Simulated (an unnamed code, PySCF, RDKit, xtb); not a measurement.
# LiSbH2: a search for the lowest isomer

Given the formula LiSbH2 and nothing else, which arrangement of the atoms is the most stable in the gas at 200 K, and what are its properties?

The funnel: GFN2-xTB relaxations, single points with a density functional, relaxations at PBE0-D3(BJ)/def2-SVP, harmonic vibrations, and a last energy at a higher level. All values are calculated.

4 further runs of the same task are left out: 1 for a known fault of the program, 3 set aside as unsound or not needed.

### Step 1. Drawing up candidates

All bonding patterns within simple valence rules are listed by program: one Lewis structure each, at most two rings and one unusual centre or charged pair. O–O, O–halogen and N–halogen bonds and N–N–N chains are not drawn. That gives 1 candidate.

```csv
label,SMILES,spin
c525,[Li][SbH2],singlet
```

Candidates are built by distance geometry, with a force field where one applies, in up to four conformers (letters a to d). 15 starts with atoms placed at random are added, to find patterns that the rules miss.

### Step 2. First filter: tight binding

All 16 starts are relaxed the same way. One of them, c130 (atoms placed at random), in full:

start.xyz

```xyz
4
c130
Li     0.243690    -0.791150     0.144250
Sb     1.314460     1.143430     0.819170
H      0.707980    -0.508370    -1.198940
H     -1.170250     0.472080     0.584590
```

Command:

```
$ xtb start.xyz --gfn 2 --opt
```

Standard output, cut to the lines that bear on the results:

```text
* xtb version 6.7.1
[...]
          :  # basis functions                  16          :
[...]
          :  # electrons                         8          :
[...]
          :  Hamiltonian                  GFN2-xTB          :
[...]
          :  net charge                          0          :
          :  unpaired electrons                  0          :
[...]
   *** convergence criteria satisfied after 18 iterations ***
[...]
   *** GEOMETRY OPTIMIZATION CONVERGED AFTER 25 ITERATIONS ***
[...]
   *** convergence criteria satisfied after 3 iterations ***
[...]
         ::                     SUMMARY                     ::
         :::::::::::::::::::::::::::::::::::::::::::::::::::::
         :: total energy              -3.481893143907 Eh    ::
         :: gradient norm              0.000275647347 Eh/a0 ::
         :: HOMO-LUMO gap              0.396825558314 eV    ::
         ::.................................................::
         :: SCC energy                -3.495174430196 Eh    ::
         :: -> isotropic ES            0.019332757443 Eh    ::
         :: -> anisotropic ES          0.005725163354 Eh    ::
         :: -> anisotropic XC         -0.021655616527 Eh    ::
         :: -> dispersion             -0.002145300827 Eh    ::
         :: repulsion energy           0.013281286289 Eh    ::
         :: add. restraining           0.000000000000 Eh    ::
         :: total charge               0.000000000000 e     ::
         :::::::::::::::::::::::::::::::::::::::::::::::::::::
[...]
         4        1.9991           -0.3064101              -8.3378 (HOMO)
         5        0.0009           -0.2918271              -7.9410 (LUMO)
[...]
     #   Z          covCN         q      C6AA      α(0)
     1   3 Li       1.618     0.372    36.906    18.374
     2  51 Sb       1.724     0.190   407.056    39.527
     3   1 H        0.812    -0.365    38.287     9.715
     4   1 H        0.918    -0.198    10.635     5.100
[...]
     #   Z sym  total        # sym  WBO       # sym  WBO       # sym  WBO
 ---------------------------------------------------------------------------
     1   3 Li   0.817 --     3 H    0.892
     2  51 Sb   0.873 --     4 H    0.967
     3   1 H    0.867 --     1 Li   0.892
     4   1 H    0.961 --     2 Sb   0.967
 ---------------------------------------------------------------------------
[...]
molecular dipole:
                 x           y           z       tot (Debye)
 q only:        0.107       0.311       0.702
   full:       -0.491       1.290       1.448       5.084
molecular quadrupole (traceless):
[...]
          | TOTAL ENERGY               -3.481893143907 Eh   |
          | GRADIENT NORM               0.000275647347 Eh/α |
          | HOMO-LUMO GAP               0.396825558314 eV   |
           -------------------------------------------------
[...]
```

### Step 3. What the search left

12 of the 16 relaxations converged; 8 ended on a minimum already found. 4 distinct structures remain:

```
label   start  SMILES after     spin  energy (kcal/mol)
 c928  random  [LiH][SbH] ‡  singlet                0.0
 c020  random  [LiH][SbH] ‡  singlet                2.1
 c669  random  [LiH][SbH] ‡  singlet                2.4
 c329  random  [LiH][SbH] ‡  singlet                4.3
```

‡ marks the bonded skeleton alone, with all bonds drawn single: no Lewis structure was assigned that passes a check against the bond lengths.

### Step 4. Screening with a density functional

A choice of the minima (the low ones first, few conformers of a pattern, up to a cap) and the lowest that fell apart get a single point at r2SCAN-D4/def2-SVP on the tight-binding geometry, and one at HF/STO-3G for comparison. The lowest singlets are also tried as triplets at the same geometry (label ending in t). Within 25 kcal/mol but not screened, among others: c669, c329. The first, c928:

input.yaml

```yaml
crystal:
  periodic: [false, false, false]
  atoms:
    - symbol: Li
      position_ang: [-0.373025, -1.102396, 0.866048]
    - symbol: Sb
      position_ang: [1.285585, 0.349010, -0.772678]
    - symbol: H
      position_ang: [-0.965562, -1.808759, 1.933752]
    - symbol: H
      position_ang: [-0.104468, 0.083995, -1.843212]
basis:
  gaussian:
    orbitals: def2-SVP
hamiltonian:
  xc: {name: r2SCAN}
  dispersion: d4
scf:
  lower_state_search: "off"
```

Command:

```
$ dft run input.yaml --threads 1 --pin off --max-ram 2610MiB --events-out events.jsonl --progress --plain --runs-dir runs
```

Standard output, cut to the lines that bear on the results:

```text
Warning: RAYON_NUM_THREADS=1 ignored (pool sized by the plan → 1); use --threads N
Functional definition: r2SCAN
  name "r2SCAN"
[...]
568 factors; their error is unknown
[...]
mean field -6773.63099968 eV, -248.9263479064 hartree, gradient 2.5e-6 eV, S^2 0.000000; 0 other end points of the search recorded, 0 dependent functions left out
reference -6773.63101681 eV, -248.9263485358 hartree; 14, 14 occupied and 31, 31 virtual orbitals, 568 factors
Total energy: -6773.64282228 eV, -248.9267823788 hartree
Checks for a lower state left out: stability, starts, cluster_reference, orbital_swaps, neighbouring_geometries, increment
```

It took 0.82 s on 1 thread of Intel Xeon 6975P-C (Granite Rapids), shared host.

Relative energies in kcal/mol, each column from its lowest structure that stays in one piece:

| label | SMILES | spin | GFN2-xTB | HF/STO-3G | r2SCAN-D4/def2-SVP |
| --- | --- | --- | --- | --- | --- |
| c928t | [LiH][SbH] ‡ | triplet | – | – | 0.0 |
| c928 | [LiH][SbH] ‡ | singlet | 0.0 | 0.0 | 19.3 |
| c020 | [LiH][SbH] ‡ | singlet | 2.1 | 5.2 | 22.8 |

‡ marks the bonded skeleton alone, with all bonds drawn single: no Lewis structure was assigned that passes a check against the bond lengths.

### Step 5. Refinement at PBE0-D3(BJ)/def2-SVP

3 candidates are relaxed at PBE0-D3(BJ)/def2-SVP (chosen among the lowest in one piece, with other spins of them). The first, c928t:

input.yaml

```yaml
basis:
  gaussian: {orbitals: def2-SVP}
crystal:
  periodic: [false, false, false]
  atoms:
    - {symbol: Li, position_ang: [-0.373025, -1.102396, 0.866048]}
    - {symbol: Sb, position_ang: [1.285585, 0.349010, -0.772678]}
    - {symbol: H, position_ang: [-0.965562, -1.808759, 1.933752]}
    - {symbol: H, position_ang: [-0.104468, 0.083995, -1.843212]}
magnetization: {spin_polarized: true, initial_magnetization: 2}
hamiltonian: {xc: {name: PBE0}, dispersion: d3bj}
relax: {f_tol: 0.003}
```

Command:

```
$ dft run input.yaml --threads 1 --pin off --max-ram 2610MiB --events-out events.jsonl --progress --plain --runs-dir runs
```

Standard output, cut to the lines that bear on the results:

```text
Warning: RAYON_NUM_THREADS=1 ignored (pool sized by the plan → 1); use --threads N
[...]
Functional definition: PBE0
  name "PBE0"
[...]
621 factors; integrals over basis functions are off by at most 3.1e-4 eV
[...]
mean field -6771.59394290 eV, -248.8514874505 hartree, gradient 5.0e-5 eV, S^2 2.012457; 5 other end points of the search recorded, 0 dependent functions left out
[...]
reference -6771.59397874 eV, -248.8514887674 hartree; 15, 13 occupied and 30, 32 virtual orbitals, 621 factors
relax step   1: F+E_penalty+E_count = -6771.64565471 eV  Δ(F+E_penalty+E_count) = +0.000e0 eV  max|allowed force component| = 1.528e0 eV/Å  Δτ_max = 0.0000 Å  (86 SCF iters, accepted)
[...]
relax step   5: F+E_penalty+E_count = -6771.95728682 eV  Δ(F+E_penalty+E_count) = -3.778e-2 eV  max|allowed force component| = 2.244e-1 eV/Å  Δτ_max = 0.1525 Å  (32 SCF iters, accepted)
[...]
relax step  17: F+E_penalty+E_count = -6772.34112148 eV  Δ(F+E_penalty+E_count) = -6.298e-5 eV  max|allowed force component| = 2.412e-3 eV/Å  Δτ_max = 0.0033 Å  (26 SCF iters, accepted)
621 factors; integrals over basis functions are off by at most 7.2e-4 eV
[...]
mean field -6772.28144106 eV, -248.8767525417 hartree, gradient 1.2e-5 eV, S^2 2.007294; 1 other end points of the search recorded, 0 dependent functions left out
[...]
reference -6772.28149328 eV, -248.8767544608 hartree; 15, 13 occupied and 30, 32 virtual orbitals, 621 factors
Total energy: -6772.34117370 eV, -248.8789476759 hartree
Atom 0 at    -1.155304    -1.197587     0.126060 Å, force     0.001582    -0.000155     0.002412 eV/Å
Atom 1 at     1.278885     0.117239    -0.187182 Å, force     0.001802     0.000416     0.001216 eV/Å
Atom 2 at    -0.082895    -1.155227     1.366697 Å, force    -0.001769    -0.000087    -0.002020 eV/Å
Atom 3 at    -0.198155    -0.242576    -1.121665 Å, force    -0.001614    -0.000173    -0.001608 eV/Å
Dipole moment:    -0.737737    -0.232244    -0.331959 e Å
```

Run time: 24 s. Hardware: 1 thread of Intel Xeon 6975P-C (Granite Rapids), shared host.

Energy change by step (eV): 0.0000, -0.2042, -0.2653, -0.2738, -0.3116, -0.3624, -0.4151, -0.4703, -0.5183, -0.5506, -0.6141, -0.6757, -0.6582, -0.6926, -0.6940, -0.6954, -0.6955.

After the run. Bond lengths: Li1–Sb2 2.784 Å, Li1–H3 1.640 Å, Sb2–H4 1.784 Å. Angles: Li1–Sb2–H4 40.5°, Sb2–Li1–H3 60.1°. H4 bridges Sb2 and Li1 (1.784 and 1.840 Å).

### Step 6. Ranking at PBE0-D3(BJ)/def2-SVP

```csv
label,spin,r2SCAN-D4/def2-SVP (kcal/mol),"PBE0-D3(BJ)/def2-SVP, relaxed (kcal/mol)",time,note
c928,singlet,19.3,0.0,17 s,rearranged to [Li][SbH2]
c020,singlet,22.8,0.0,16 s,same minimum as c928
c928t,triplet,0.0,39.2,24 s,H-bridged
```

c928: Bond lengths: Li1–Sb2 2.626 Å, Sb2–H3 1.728 Å, Sb2–H4 1.728 Å. Angles: Li1–Sb2–H3 85.3°, Li1–Sb2–H4 85.3°, H3–Sb2–H4 90.0°.

c020: Bond lengths: Li1–Sb2 2.626 Å, Sb2–H3 1.728 Å, Sb2–H4 1.728 Å. Angles: Li1–Sb2–H3 85.2°, Li1–Sb2–H4 85.1°, H3–Sb2–H4 90.0°.

c928t: Bond lengths: Li1–Sb2 2.784 Å, Li1–H3 1.640 Å, Sb2–H4 1.784 Å. Angles: Li1–Sb2–H4 40.5°, Sb2–Li1–H3 60.1°. H4 bridges Sb2 and Li1 (1.784 and 1.840 Å).

### Step 7. Vibrations and thermal terms

The lowest few in one piece go on as finalists. Harmonic vibrations at PBE0-D3(BJ)/def2-SVP test each finalist and give the zero-point energy and the thermal terms. The first, c928:

input.yaml

```yaml
crystal:
  periodic: [false, false, false]
  atoms:
    - {symbol: Li, position_ang: [0.654313, -2.461124, 0.359119]}
    - {symbol: Sb, position_ang: [0.502662, 0.151303, 0.144295]}
    - {symbol: H, position_ang: [-0.981159, -0.006916, 1.016152]}
    - {symbol: H, position_ang: [-0.333285, -0.161412, -1.335656]}
basis:
  gaussian: {orbitals: def2-SVP}
hamiltonian: {xc: pbe0, dispersion: d3bj}
scf: {lower_state_search: off}
phonons: {}
```

Command:

```
$ dft run input.yaml --threads 1 --pin off --max-ram 2610MiB --events-out events.jsonl --progress --plain --runs-dir runs
```

Standard output, cut to the lines that bear on the results:

```text
Warning: RAYON_NUM_THREADS=1 ignored (pool sized by the plan → 1); use --threads N
[... 2 set-up lines as earlier in the session ...]
[...]
621 factors; integrals over basis functions are off by at most 2.4e-4 eV
[...]
mean field -6773.98436274 eV, -248.9393337590 hartree, gradient 2.1e-6 eV, S^2 0.000000; 0 other end points of the search recorded, 0 dependent functions left out
[...]
reference -6773.98439138 eV, -248.9393348117 hartree; 14, 14 occupied and 31, 31 virtual orbitals, 621 factors
[...]
621 factors; integrals over basis functions are off by at most 2.4e-4 eV
[...]
mean field -6773.98436470 eV, -248.9393338312 hartree, gradient 2.4e-6 eV, S^2 0.000000; 0 other end points of the search recorded, 0 dependent functions left out
[...]
reference -6773.98439335 eV, -248.9393348842 hartree; 14, 14 occupied and 31, 31 virtual orbitals, 621 factors
[...]
621 factors; integrals over basis functions are off by at most 2.4e-4 eV
[...]
621 factors; integrals over basis functions are off by at most 2.4e-4 eV
mean field -6773.98433000 eV, -248.9393325562 hartree, gradient 2.2e-6 eV, S^2 0.000000; 0 other end points of the search recorded, 0 dependent functions left out
[...]
reference -6773.98435866 eV, -248.9393336093 hartree; 14, 14 occupied and 31, 31 virtual orbitals, 621 factors
Total energy: -6774.04288649 eV, -248.9414844674 hartree
Atom 0 at     0.654313    -2.461124     0.359119 Å, force    -0.000379    -0.002211    -0.000208 eV/Å
Atom 1 at     0.502662     0.151303     0.144295 Å, force    -0.002307     0.002923    -0.000814 eV/Å
Atom 2 at    -0.981159    -0.006916     1.016152 Å, force     0.001441    -0.000173    -0.000338 eV/Å
Atom 3 at    -0.333285    -0.161412    -1.335656 Å, force     0.001245    -0.000539     0.001361 eV/Å
Dipole moment:     0.168251    -1.414104     0.140099 e Å
Vibrations: 278.50 337.31 404.32 832.63 1892.81 1898.11 cm⁻¹, zero-point energy 0.349864 eV
Checks for a lower state left out: stability, starts, cluster_reference, orbital_swaps, neighbouring_geometries, increment
```

It took 18 s on 1 thread of Intel Xeon 6975P-C (Granite Rapids), shared host.

### Step 8. Zero-point energy and free-energy terms

At 200 K and 1 atm, ideal gas, rigid rotor and harmonic oscillator:

| label | SMILES | spin | point group | lowest mode (cm⁻¹) | zero-point (kcal/mol) | G − E (kcal/mol) |
| --- | --- | --- | --- | --- | --- | --- |
| c928 | [Li][SbH2] | singlet | Cs | 278 | 8.1 | -2.1 |
| c928t | [H]1[LiH][Sb]1 ‡ | triplet | Cs | 267 | 6.8 | -3.8 |

‡ marks the bonded skeleton alone, with all bonds drawn single: no Lewis structure was assigned that passes a check against the bond lengths.

### Step 9. Energies at the top level

Each finalist gets a single point at CCSD(T)/def2-TZVPP.

c928, CCSD(T)/def2-TZVPP:

input.yaml, as its differences from that of step 7:

```diff
@@ -8,5 +8,6 @@
 basis:
-  gaussian: {orbitals: def2-SVP}
-hamiltonian: {xc: pbe0, dispersion: d3bj}
-scf: {lower_state_search: off}
-phonons: {}
+  gaussian:
+    orbitals: def2-TZVPP
+correlation:
+  method: ccsd_t
+  frozen_orbitals: {Li: 0, H: 0, Sb: 4}
```

Command:

```
$ dft run input.yaml --threads 1 --pin off --max-ram 2610MiB --events-out events.jsonl --progress --plain --runs-dir runs
```

Standard output, cut to the lines that bear on the results:

```text
Warning: RAYON_NUM_THREADS=1 ignored (pool sized by the plan → 1); use --threads N
Functional definition: HF
  name "HF"
[...]
757 factors; integrals over basis functions are off by at most 6.5e-4 eV
[...]
mean field -6744.91741873 eV, -247.8711432689 hartree, gradient 2.7e-6 eV, S^2 0.000000; 0 other end points of the search recorded, 0 dependent functions left out
4 core orbitals not correlated: weight in the atoms' cores, before any rotation towards them, 1.000 or more for the frozen orbitals, at most 0.000 for the correlated occupied ones
reference -6744.91741873 eV, -247.8711432689 hartree; 10, 10 occupied and 83, 83 virtual orbitals, 757 factors
second order -10.96250480 eV of doubles, -0.00000000 eV of singles
cycle   1  -10.86834484 eV  change    9.4e-2 eV  update   7.9e-2
[...]
cycle  10  -11.20000627 eV  change    1.0e-5 eV  update   1.5e-5
perturbative correction -0.29952008 eV, -0.0110071598 hartree
Total energy: -6756.41694507 eV, -248.2937430675 hartree
```

Run time: 6 s. Hardware: 1 thread of Intel Xeon 6975P-C (Granite Rapids), shared host.

### Step 10. c928t at CCSD(T)/def2-TZVPP

input.yaml

```yaml
crystal:
  periodic: [false, false, false]
  atoms:
    - {symbol: Li, position_ang: [-1.155304, -1.197587, 0.126060]}
    - {symbol: Sb, position_ang: [1.278885, 0.117239, -0.187182]}
    - {symbol: H, position_ang: [-0.082895, -1.155227, 1.366697]}
    - {symbol: H, position_ang: [-0.198155, -0.242576, -1.121665]}
basis:
  gaussian:
    orbitals: def2-TZVPP
magnetization:
  spin_polarized: true
  initial_magnetization: 2
correlation:
  method: ccsd_t
  frozen_orbitals: {Li: 0, H: 0, Sb: 4}
scf:
  omitted_lower_state_checks: [cluster_reference]
```

Command:

```
$ dft run input.yaml --threads 1 --pin off --max-ram 2610MiB --events-out events.jsonl --progress --plain --runs-dir runs
```

Standard output, cut to the lines that bear on the results:

```text
Warning: RAYON_NUM_THREADS=1 ignored (pool sized by the plan → 1); use --threads N
[... 2 set-up lines as earlier in the session ...]
[...]
756 factors; integrals over basis functions are off by at most 9.3e-4 eV
[...]
mean field -6743.64513050 eV, -247.8243875392 hartree, gradient 2.1e-6 eV, S^2 2.032441; 0 other end points of the search recorded, 0 dependent functions left out
4 core orbitals not correlated: weight in the atoms' cores, before any rotation towards them, 1.000 or more for the frozen orbitals, at most 0.000 for the correlated occupied ones
reference -6743.64513050 eV, -247.8243875392 hartree; 11, 9 occupied and 82, 84 virtual orbitals, 756 factors
second order -10.31108778 eV of doubles, -0.00000000 eV of singles
cycle   1  -10.33874766 eV  change   -2.8e-2 eV  update   7.9e-2
[...]
cycle  12  -10.67778732 eV  change    1.3e-5 eV  update   1.6e-5
perturbative correction -0.25061643 eV, -0.0092099838 hartree
Total energy: -6754.57353425 eV, -248.2259989694 hartree
Checks for a lower state left out: cluster_reference
```

It took 21 s on 1 thread of Intel Xeon 6975P-C (Granite Rapids), shared host; peak memory 0.75 GiB.

### Step 11. Free energies and the winner

Energies in kcal/mol from c928; G adds the thermal terms to the CCSD(T)/def2-TZVPP energy.

| label | SMILES | spin | PBE0-D3(BJ)/def2-SVP | HF/def2-TZVPP | MP2/def2-TZVPP | CCSD(T)/def2-TZVPP | G | share at equilibrium | T1 |
| --- | --- | --- | --- | --- | --- | --- | --- | --- | --- |
| c928 | [Li][SbH2] | singlet | 0.0 | 0.0 | 0.0 | 0.0 | 0.0 | 100.0 % | 0.013 |
| c928t | [H]1[LiH][Sb]1 ‡ | triplet | 39.2 | 29.3 | 44.4 | 42.5 | 40.9 | < 0.1 % | 0.016 |

‡ marks the bonded skeleton alone, with all bonds drawn single: no Lewis structure was assigned that passes a check against the bond lengths.

Lowest found: c928, `[Li][SbH2]`, a singlet of point group Cs. Bond lengths: Li1–Sb2 2.626 Å, Sb2–H3 1.728 Å, Sb2–H4 1.728 Å. Angles: Li1–Sb2–H3 85.3°, Li1–Sb2–H4 85.3°, H3–Sb2–H4 90.0°.

```xyz
4

Li    0.6543   -2.4611    0.3591
Sb    0.5027    0.1513    0.1443
H    -0.9812   -0.0069    1.0162
H    -0.3333   -0.1614   -1.3357
```

### Step 12. Density, orbitals and dipole (PBE0/def2-TZVPD)

input.yaml

```yaml
crystal:
  periodic: [false, false, false]
  atoms:
    - symbol: Li
      position_ang: [0.654313, -2.461124, 0.359119]
    - symbol: Sb
      position_ang: [0.502662, 0.151303, 0.144295]
    - symbol: H
      position_ang: [-0.981159, -0.006916, 1.016152]
    - symbol: H
      position_ang: [-0.333285, -0.161412, -1.335656]
basis:
  gaussian:
    orbitals: def2-TZVPD
hamiltonian:
  xc: pbe0
output:
  forces: true
  orbitals: {seedname: orbitals}
```

Command:

```
$ dft run input.yaml --threads 1 --pin off --max-ram 2610MiB --events-out events.jsonl --progress --plain --runs-dir runs
```

Standard output, cut to the lines that bear on the results:

```text
Warning: RAYON_NUM_THREADS=1 ignored (pool sized by the plan → 1); use --threads N
[... 2 set-up lines as earlier in the session ...]
[...]
750 factors; their error is unknown
[...]
mean field -6774.41482074 eV, -248.9551527988 hartree, gradient 2.2e-5 eV, S^2 0.000000; 0 other end points of the search recorded, 0 dependent functions left out
[...]
reference -6774.41485790 eV, -248.9551541647 hartree; 14, 14 occupied and 77, 77 virtual orbitals, 750 factors
Total energy: -6774.41485790 eV, -248.9551541647 hartree
Atom 0 at     0.654313    -2.461124     0.359119 Å, force    -0.004863     0.011565    -0.002326 eV/Å
Atom 1 at     0.502662     0.151303     0.144295 Å, force    -0.148185    -0.033094    -0.038641 eV/Å
Atom 2 at    -0.981159    -0.006916     1.016152 Å, force     0.095967     0.006307    -0.050543 eV/Å
Atom 3 at    -0.333285    -0.161412    -1.335656 Å, force     0.057081     0.015222     0.091509 eV/Å
Dipole moment:     0.200979    -1.381665     0.146984 e Å
```

Wall time 1.5 s (1 thread of Intel Xeon 6975P-C (Granite Rapids), shared host).

(Part 1 of 2 ends here.)
